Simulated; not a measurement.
# Lu2PN (ordered alloy on rocksalt lattice): optics runs under varied settings, part 2 of 2

Aim: run 2 optics inputs for Lu2PN (ordered alloy on rocksalt lattice) as typed, and read from each log whether it ends well.

Plane waves, PAW; the settings change from run to run, as each input shows; no spin-orbit coupling unless a run is so named.

## Step 3: Try 2

File input.yaml:

```yaml
crystal:
  lattice:
    - [1.7924633145, 1.0348791771, 6.0330353937]
    - [-1.7924633145, 1.0348791771, 6.0330353937]
    - [0.0, -2.0697583543, 6.0330353937]
  atoms:
    - { symbol: "N", position: [1.0, 0.0, 0.0] }
    - { symbol: P, position: [0.5, 0.5, 0.5] }
    - { symbol: Lu, position: [0.2608427802, 0.2608427802, 0.2608427802] }
    - { symbol: Lu, position: [0.7391572198, 0.7391572198, 0.7391572198] }
kpoints:
  mp_grid: { grid: [1, 1, 1] }
hamiltonian:
  xc: r2scan
scf:
  occupations: { method: fermi_dirac, width: 0.02 }
output:
  optics:
    e_range: [0.5, 30]
    de: 0.1
    sigma: 0.03
    scissors: 0
    scheme: fermi_dirac
    drude_damping: 0.2
    bands: scf
```

The run is started by

```
> dft run input.yaml --threads 4 --pin off --max-ram 3686MiB --backend cpu --events-out ev --progress --plain --runs-dir out
```

The log of the run:

```text
Warning: RAYON_NUM_THREADS=4 ignored (pool sized by the plan → 4); use --threads N
basis.fft_grid_basis auto: the FFT boxes are laid along the combinations [[1, 0, -1], [0, 1, -1], [0, 0, 1]] of the cell's own vectors, 3.585, 3.585 and 6.378 Å long. The dense box has 27×27×48 points. Along the cell's own vectors, as sized, it would have 48×48×48, 3.16 times as many. Of the 12 symmetry operations that the crystal satisfies within crystal.symmetry.tolerance (time reversal apart; of a slab, those that keep its plane) the dense box along the cell's own vectors carries 12, and the one as laid loses 8 of those. basis.fft_grid_basis: typed keeps the cell's own vectors: state it where this run's energies or levels are differenced outside the engine with another run's, or held beside a run that keeps those vectors.
Engine: dft, aarch64-unknown-linux-gnu
Pseudopotentials: kind: paw
Pseudopotential: N, paw, valence charge 5, recommended cutoff 500 eV (meta_gga), N.paw
Pseudopotential: P, paw, valence charge 5, recommended cutoff 500 eV (meta_gga), P.paw
Pseudopotential: Lu, paw, valence charge 25, recommended cutoff 500 eV (meta_gga), Lu.paw
Functional definition: r2SCAN
  parameter k0 = 0.174
  parameter k1 = 0.065
  parameter a1 = 4.9479
  exchange = r2scan_x(k0 = k0, k1 = k1, a1 = a1)
  correlation = r2scan_c
Crystal: 4 atoms, lattice volume = 67.147 Å³
Basis set: ecut = 500 eV, 1737 PW (Γ), FFT grids on a1−a3, a2−a3, a3, exchange–correlation on 108×108×192 points (64 copies of the dense FFT grid, shifted against one another)
Bands: 36, of which v1, the nominal top of the filled ones, is band 30 counted from 1 (29 counted from 0)
Symmetry: 12 space group operations
Space group: R-3m (ITA 166), of the structure as read, at distance tolerance 4.1e-5 Å
k-points: 1
Non-local potential: N, projectors of the file, l = 0: 2, l = 1: 2, l = 2: 1
Non-local potential: P, projectors of the file, l = 0: 2, l = 1: 2, l = 2: 2
Non-local potential: Lu, projectors of the file, l = 0: 3, l = 1: 2, l = 2: 2, l = 3: 3
PAW form: soft (Blöchl's): semilocal exchange-correlation on the pseudo side does not see the compensation charge
PAW frozen core: N, regenerated for the run's functional (the file was generated under x = pbe(κ = 0.804, μ = 0.2195149727645171), c = pbe(β = 0.06672455060314922))
PAW frozen core: P, regenerated for the run's functional (the file was generated under x = pbe(κ = 0.804, μ = 0.2195149727645171), c = pbe(β = 0.06672455060314922))
PAW frozen core: Lu, regenerated for the run's functional (the file was generated under x = pbe(κ = 0.804, μ = 0.2195149727645171), c = pbe(β = 0.06672455060314922))
PAW one-centre angular grid: N, 302 points (default); XC on 160 Gauss nodes
PAW one-centre angular grid: P, 302 points (default); XC on 160 Gauss nodes
PAW one-centre angular grid: Lu, 974 points (default); XC on 160 Gauss nodes
Initial density: superposition of atomic densities (neutral atoms: chi_scale 0, normalization atom), corrected by the library's trained network
Initial wavefunctions: pseudopotential atomic-orbital guess
Functional: x = r2scan, c = r2scan; τ floored in thin density (d = 2e-4 eV/Å³)
SCF iter   1: F=—  HF=-30627.597860 eV  |F-HF|=—  |Δ(HF+E_count)|=         —  Δρ=6.36e-2  dr2=3.74e0  dr2_τ=5.08e-1  ethr=1.77e-3  ⟨swp⟩=6.0  Hψ=135  notcnv=0
preconditioner: auto → Resta (q_TF=auto, 2.678 Å⁻¹)  ε∞=8.5  [insulator: Δε(μ)=1.298 eV  Ē_g=12.408 eV  σ=0.020 eV  W_gap=1.00  n_scr=28 (ndim 8)  ℏωp=33.9 eV  f_vac=0.000  D(μ)=0.00/eV (n_scr^D=0)  ε∞_Penn≈8.5]
SCF iter   2: F=—  HF=-30627.098521 eV  |F-HF|=—  |Δ(HF+E_count)|=   4.99e-1  Δρ=3.11e-2  dr2=9.46e-1  dr2_τ=7.02e-2  ethr=1.77e-3  ⟨swp⟩=3.0  Hψ=71  notcnv=0  defer=2
SCF iter   3: F=—  HF=-30627.075196 eV  |F-HF|=—  |Δ(HF+E_count)|=   2.33e-2  Δρ=1.60e-2  dr2=2.09e-1  dr2_τ=1.58e-2  ethr=1.58e-3  ⟨swp⟩=3.0  Hψ=63  notcnv=0  defer=2
SCF iter   4: F=—  HF=-30627.055138 eV  |F-HF|=—  |Δ(HF+E_count)|=   2.01e-2  Δρ=7.37e-3  dr2=4.09e-2  dr2_τ=7.87e-3  ethr=3.48e-4  ⟨swp⟩=3.0  Hψ=82  notcnv=0  defer=1
SCF iter   5: F=—  HF=-30627.039423 eV  |F-HF|=—  |Δ(HF+E_count)|=   1.57e-2  Δρ=3.54e-3  dr2=9.95e-3  dr2_τ=6.28e-4  ethr=6.81e-5  ⟨swp⟩=3.0  Hψ=73  notcnv=0  defer=1
SCF iter   6: F=—  HF=-30627.040738 eV  |F-HF|=—  |Δ(HF+E_count)|=   1.31e-3  Δρ=7.48e-4  dr2=3.58e-4  dr2_τ=7.75e-5  ethr=1.66e-5  ⟨swp⟩=5.0  Hψ=74  notcnv=0
SCF iter   7: F=—  HF=-30627.040831 eV  |F-HF|=—  |Δ(HF+E_count)|=   9.28e-5  Δρ=1.96e-4  dr2=1.98e-5  dr2_τ=4.67e-6  ethr=5.97e-7  ⟨swp⟩=2.0  Hψ=66  notcnv=0
SCF iter   8: F=—  HF=-30627.040848 eV  |F-HF|=—  |Δ(HF+E_count)|=   1.77e-5  Δρ=7.14e-5  dr2=3.32e-6  dr2_τ=3.46e-7  ethr=3.30e-8  ⟨swp⟩=2.0  Hψ=66  notcnv=0
SCF iter   9: F=—  HF=-30627.040840 eV  |F-HF|=—  |Δ(HF+E_count)|=   7.93e-6  Δρ=2.40e-5  dr2=3.90e-7  dr2_τ=1.09e-8  ethr=5.53e-9  ⟨swp⟩=2.0  Hψ=58  notcnv=0
SCF iter  10: F=—  HF=-30627.040840 eV  |F-HF|=—  |Δ(HF+E_count)|=   3.35e-8  Δρ=8.40e-6  dr2=2.75e-8  dr2_τ=4.97e-9  ethr=6.51e-10  ⟨swp⟩=2.0  Hψ=66  notcnv=0
SCF iter  11: F=—  HF=-30627.040840 eV  |F-HF|=—  |Δ(HF+E_count)|=   1.08e-8  Δρ=2.18e-6  dr2=4.57e-9  dr2_τ=3.50e-10  ethr=4.59e-11  ⟨swp⟩=2.0  Hψ=66  notcnv=0
SCF iter  12: F=—  HF=-30627.040840 eV  |F-HF|=—  |Δ(HF+E_count)|=  8.95e-10  Δρ=1.30e-6  dr2=1.04e-9  dr2_τ=1.51e-10  ethr=7.62e-12  ⟨swp⟩=2.0  Hψ=58  notcnv=0
SCF iter  13: F=—  HF=-30627.040840 eV  |F-HF|=—  |Δ(HF+E_count)|=  7.86e-10  Δρ=3.94e-7  dr2=1.10e-10  dr2_τ=1.09e-11  ethr=1.73e-12  ⟨swp⟩=2.0  Hψ=63  notcnv=0
SCF iter  14: F=—  HF=-30627.040840 eV  |F-HF|=—  |Δ(HF+E_count)|=  5.09e-11  Δρ=1.47e-7  dr2=1.42e-11  dr2_τ=1.64e-12  ethr=1.00e-12  ⟨swp⟩=2.0  Hψ=63  notcnv=0
SCF iter  15: F=-30627.040840 eV  HF=-30627.040840 eV  |F-HF|=7.28e-12  |Δ(HF+E_count)|=  2.91e-11  Δρ=5.21e-8  dr2=1.81e-12  dr2_τ=1.48e-13  ethr=1.00e-12  ⟨swp⟩=4.0  Hψ=101  notcnv=0
SCF 1 converged in 15 iterations: F = -30627.040840 eV  dr2 = 1.81e-12
Optics k sum: 0 of 1 k-points
[...]
SCF converged after 15 iterations
Free energy (F): -30627.040840 eV
Harris-Foulkes:  -30627.040840 eV  (|F-HF|=7.28e-12)
Internal energy: -30627.040837 eV  (E = F + TS)
E sigma→0 (E₀):  -30627.040839 eV
Entropy (-TS):   -0.000003 eV (-0.001 meV/atom)
Fermi energy:    16.579273 eV
--- Per-component energies (eV) ---
  E_band       = 146.592635
  E_kinetic    = 1062.153153
  E_local      = -13604.074146  (includes V_loc(G=0)·N_el)
  E_nonlocal   = 1222.107397
  E_hartree    = 5735.750443
  E_xc         = -554.591156
  E_vxc        = -743.874208  (∫ρ·V_xc dr)
  E_paw        = -15472.261091  (= ΣΔE_a)
  E_vpaw       = 698.980836  (= ΣTr[D̂ρ^β])
  E_aug_tail   = 0.000043  (compensation charges beyond the density's cutoff)
  E_vtau       = 39.798579  (kinetic-family band-sum trace: ∫τ·v_τ [+ j·A + Jᵃ·Aᵃ] dr)
  E_ewald      = -9017.360120
  E_core_change = 1.234639  (= ΣΔE_core)
  E_smearing   = -0.000003  (= −TS)
  E_closure    = 0.000000  (closes the sum)
  Σ components = -30627.040840   (vs F -30627.040840, Δ=0.00e0)
--- Band table (eV) ---
  k-point 0: bands = ["-42.6065", "-42.5799", "-13.1568", "-12.7277", "-12.4629", "-12.4629", "-12.4072", "-12.4072", "1.4427", "4.9912", "9.8184", "10.1971", "10.1971", "10.2118", "10.2911", "10.2911", "10.3029", "10.3242", "10.3548", "10.3548", "10.3595", "10.3595", "10.3994", "10.4131", "10.4171", "12.5635", "12.5635", "15.6339", "16.3102", "16.3102", "16.8345", "17.1677", "17.1677", "18.4329", "18.5528", "18.5528"]
```

Run time: 29 s. Hardware: 4 threads of Arm Neoverse N1, shared host; peak memory 0.79 GiB.

From the head of optics.tsv:

```
# eps2_relative_error = 0.4205
# drude_weight_relative_error = 0.6303
# drude_damping_ev = 2e-1
# drude_plasma_energy_squared_ev2(xx yy zz xy xz yz) = 13.223637 13.223637 9.223608 0.000000 0.000000 0.000000
# drude_plasma_energy_ev(xx yy zz) = 3.636432 3.636432 3.037039
# f_sum_n_eff(xx yy zz) = 14.179964 14.179964 16.249109 of n_electrons = 60.000000
# n_bands = 36
# valid_up_to_ev = 1.942602
```

The dielectric function from optics.tsv (yy equals xx) (narrow peaks fall between the rows), cut at 1.9 eV, above which the bands summed leave lines out:

```csv
E (eV),ε₂ xx,ε₂ zz,ε₁ xx,ε₁ zz
0.50,43.25,15.06,-25.41,-10.99
0.60,30.21,11.07,-14.80,-1.79
0.70,28.80,9.37,-5.77,4.11
0.80,28.80,9.13,-6.54,8.71
0.90,23.57,10.94,-6.77,11.17
1.00,20.55,11.71,-5.16,11.36
1.10,17.81,11.26,-3.99,12.15
1.20,16.21,12.75,-2.57,13.50
1.30,15.05,14.33,-1.87,13.04
1.40,13.99,15.59,-1.52,10.86
1.50,12.87,14.55,-0.94,10.28
1.60,12.22,14.76,-0.59,9.66
1.70,11.45,14.59,-0.83,8.96
1.80,10.03,14.49,-0.54,8.26
1.90,9.23,14.17,0.11,7.67
```

Diagnosis: The run ends without an error, but its result can't be used. The mesh is a single k point. Cure: use a mesh like that of the sound run.

## Step 4: Summary

This closing draws on all 2 parts.

```tsv
try	settings	ended	result	fault	time
1	LDA, 8×8×8, fermi-dirac width 0.4 eV, scissors 0 eV	converged	tallest peak of ε₂: none; ε₂ is largest at the low end of the range (972.9 at 0.05 eV)		33 s
2	r2SCAN, 1×1×1, fermi-dirac width 0.03 eV, scissors 0 eV	converged	tallest peak of ε₂: none; ε₂ is largest at the low end of the range (33.9 at 0.50 eV) (complete to 1.9 eV)	the mesh is a single k point	29 s
```

In words: 2 converged. These values shouldn't be quoted for the material: the settings weren't chosen for accuracy.
